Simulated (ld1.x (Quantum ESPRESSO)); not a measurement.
# Iodine: generating and testing an RRKJ potential

Task: generate the file, and judge it by its errors in other configurations, its logarithmic derivatives, its ghosts and its cutoff.

Program: ld1.x (Quantum ESPRESSO) 7.5. Reference atom: PBE, scalar-relativistic, spherical and spin-unpolarised. All values are calculated.

## 1. Starting point

Typed settings, in words:

* element: iodine (I, Z = 53)
* type: norm-conserving RRKJ (Kleinman–Bylander form)
* frozen core: [Kr]
* valence charge: 17
* reference configuration: 4d10 5s2 5p4 (charge +1)
* partial waves: 5p (bound): rc 1.75 bohr; 4d (bound): rc 0.85 bohr; 5s (bound): rc 1.60 bohr
* local potential: the s channel
* core correction: Bessel-smoothed model core, default radius (core density twice the valence density)

An earlier all-electron run gives the scale for the radii.

All-electron outer shells of the reference configuration (PBE, scalar-relativistic, ld1.x):

```tsv
shell	level (eV)	outermost node (bohr)	outermost maximum (bohr)
4s	-190.16	0.37	0.68
4p	-137.13	0.37	0.72
4d	-59.81	0.35	0.78
5s	-26.25	0.88	1.70
5p	-15.35	0.96	1.97
```

## 2. Generating the potential

The input, I.in:

```
 &input
   title='I', zed=53., rel=1, dft='PBE', iswitch=3,
   config='[Kr] 4d10 5s2 5p4',
   nld=3, rlderiv=1.90, eminld=-6.0, emaxld=5.0, deld=0.02
 /
 &inputp
   pseudotype=2, tm=.false., rho0=0.001, lloc=0,
   nlcc=.true., new_core_ps=.true.,
   file_pseudopw='I.UPF', file_wfcaegen='ae.wfc', file_wfcncgen='nc.wfc', file_beta='beta', file_chi='chi'
 /
3
5P  2  1   4.00   0.00  1.75  1.75  0.0
4D  3  2  10.00   0.00  0.85  0.85  0.0
5S  1  0   2.00   0.00  1.60  1.60  0.0
 &test
   configts(1)='4d10 5s2 5p4'
 /
```

Started as:

```bash
$ ld1.x < I.in > I.out
```

What the program wrote to I.out (without the banner and most projector matrices):

```text
     Program LD1 v.7.5
     --------------------------- All-electron run ----------------------------

     I
     scalar relativistic calculation

     atomic number is 53.00
     dft =PBE   lsd =0 sic =0 latt =0  beta=0.20 tr2=1.0E-14
     Exchange-correlation= PBE
                           (   1   4   3   4   0   0   0)
     mesh =1247 r(mesh) =  99.95380 a.u. xmin = -7.00 dx = 0.01250
     1 Ry =  13.60569312 eV, c = 137.03599908

     n l     nl                  e(Ry)          e(Ha)          e(eV)
     1 0     1S 1( 2.00)     -2425.0703     -1212.5351    -32994.7618
     2 0     2S 1( 2.00)      -375.2779      -187.6390     -5105.9163
     2 1     2P 1( 6.00)      -336.8888      -168.4444     -4583.6050
     3 0     3S 1( 2.00)       -76.3066       -38.1533     -1038.2042
     3 1     3P 1( 6.00)       -63.8679       -31.9339      -868.9669
     4 0     4S 1( 2.00)       -13.9766        -6.9883      -190.1618
     4 1     4P 1( 6.00)       -10.0789        -5.0395      -137.1309
     3 2     3D 1(10.00)       -45.2447       -22.6223      -615.5849
     4 2     4D 1(10.00)        -4.3963        -2.1981       -59.8144
     5 0     5S 1( 2.00)        -1.9293        -0.9647       -26.2498
     5 1     5P 1( 4.00)        -1.1281        -0.5641       -15.3488

     final scf error:  4.3E-15 reached in  20 iterations

     Etot =  -14231.982320 Ry,   -7115.991160 Ha, -193635.983973 eV

     Ekin =   14939.122645 Ry,    7469.561323 Ha,  203257.118239 eV
     Encl =  -34400.976195 Ry,  -17200.488098 Ha, -468049.125243 eV
     Eh   =    5591.310074 Ry,    2795.655037 Ha,   76073.649018 eV
     Exc  =    -361.438844 Ry,    -180.719422 Ha,   -4917.625987 eV

     normalization and overlap integrals

     s(1S/1S) =  1.000000  <r> =   0.0272  <r2> =    0.0010  r(max) =   0.0175
     s(2S/2S) =  1.000000  <r> =   0.1172  <r2> =    0.0162  r(max) =   0.0995
     s(2P/2P) =  1.000000  <r> =   0.1025  <r2> =    0.0128  r(max) =   0.0794
     s(3S/3S) =  1.000000  <r> =   0.3141  <r2> =    0.1127  r(max) =   0.2843
     s(3P/3P) =  1.000000  <r> =   0.3121  <r2> =    0.1130  r(max) =   0.2807
     s(4S/4S) =  1.000000  <r> =   0.7399  <r2> =    0.6184  r(max) =   0.6820
     s(4P/4P) =  1.000000  <r> =   0.7919  <r2> =    0.7144  r(max) =   0.7169
     s(3D/3D) =  1.000000  <r> =   0.2886  <r2> =    0.0986  r(max) =   0.2327
     s(4D/4D) =  1.000000  <r> =   0.9202  <r2> =    0.9913  r(max) =   0.7825
     s(5S/5S) =  1.000000  <r> =   1.9215  <r2> =    4.1662  r(max) =   1.6984
     s(5P/5P) =  1.000000  <r> =   2.3237  <r2> =    6.1533  r(max) =   1.9733

     ------------------------ End of All-electron run ------------------------

     --------------------- Generating NC pseudopotential ---------------------

      Generating local pot.: lloc=0, matching radius rcloc =   1.6000

      Computing core charge for nlcc:

       r > 0.56 : true rho core
      Core charge pseudized with two Bessel functions
      Integrated core pseudo-charge :  16.29

      Wfc   5P  rcut= 1.741  Estimated cut-off energy=       56.39 Ry
      This function has    0 nodes for 0 < r <    1.741

      Wfc   4D  rcut= 0.843  Estimated cut-off energy=      324.64 Ry
      This function has    0 nodes for 0 < r <    0.843

     ------------------- End of pseudopotential generation -------------------

     [... the all-electron block is printed once more ...]


     Computing logarithmic derivative in   1.88887
     Computing logarithmic derivative in   1.88887
     Computing the partial wave expansion
       no projector for channel:   0
     R is outside the sphere for l=    1 j= 0.00
     R is outside the sphere for l=    2 j= 0.00

     ---------------------- Testing the pseudopotential ----------------------

     I
     scalar relativistic calculation

     atomic number is 53.00   valence charge is 17.00
     dft =PBE   lsd =0 sic =0 latt =0  beta=0.20 tr2=1.0E-14
     mesh =1247 r(mesh) =  99.95380 xmin = -7.00 dx = 0.01250

     n l     nl             e AE (Ry)        e PS (Ry)    De AE-PS (Ry)
     3 2     4D   1(10.00)       -4.39627       -4.39628        0.00000
     1 0     5S   1( 2.00)       -1.92933       -1.92934        0.00001
     2 1     5P   1( 4.00)       -1.12812       -1.12812        0.00000

     eps = 5.4E-15  iter = 16

     Etot =  -14231.982320 Ry,   -7115.991160 Ha, -193635.983973 eV
     Etotps =  -271.038324 Ry,    -135.519162 Ha,   -3687.664258 eV

     Ekin =     143.042273 Ry,      71.521136 Ha,    1946.189268 eV
     Encl =    -322.115552 Ry,    -161.057776 Ha,   -4382.605346 eV
     Ehrt =     172.315909 Ry,      86.157955 Ha,    2344.477381 eV
     Ecxc =     -79.973930 Ry,     -39.986965 Ha,   -1088.100755 eV
     (Ecc =     -50.214722 Ry,     -25.107361 Ha,    -683.206099 eV)
     Epseu=    -184.307024 Ry,     -92.153512 Ha,   -2507.624805 eV

     ---------------------- End of pseudopotential test ----------------------
```

Run time: 1.5 s. Hardware: 1 thread, shared host. (Generation and the later configuration tests together.)

All-electron and pseudo partial waves u(r) = r·R(r), from the program's wave files:

```
r (bohr)    5p AE   5p PS
   0.088  -0.1088  0.0017
   0.175   0.1757  0.0069
   0.262   0.2072  0.0159
   0.350   0.0285  0.0292
   0.438  -0.1776  0.0475
   0.525  -0.3129  0.0708
   0.612  -0.3582  0.0999
   0.700  -0.3256  0.1353
   0.788  -0.2386  0.1769
   0.875  -0.1223  0.2236
   0.962   0.0062  0.2752
   1.050   0.1361  0.3313
   1.138   0.2578  0.3899
   1.225   0.3658  0.4488
   1.312   0.4595  0.5066
   1.400   0.5391  0.5623
   1.487   0.6033  0.6126
   1.575   0.6545  0.6570
   1.662   0.6926  0.6929
   1.750   0.7199  0.7199
   1.838   0.7371  0.7371
   1.925   0.7455  0.7455
   2.012   0.7465  0.7465
   2.100   0.7413  0.7413
   2.188   0.7306  0.7306
   2.275   0.7158  0.7158
```

[end of part 1 of 2]
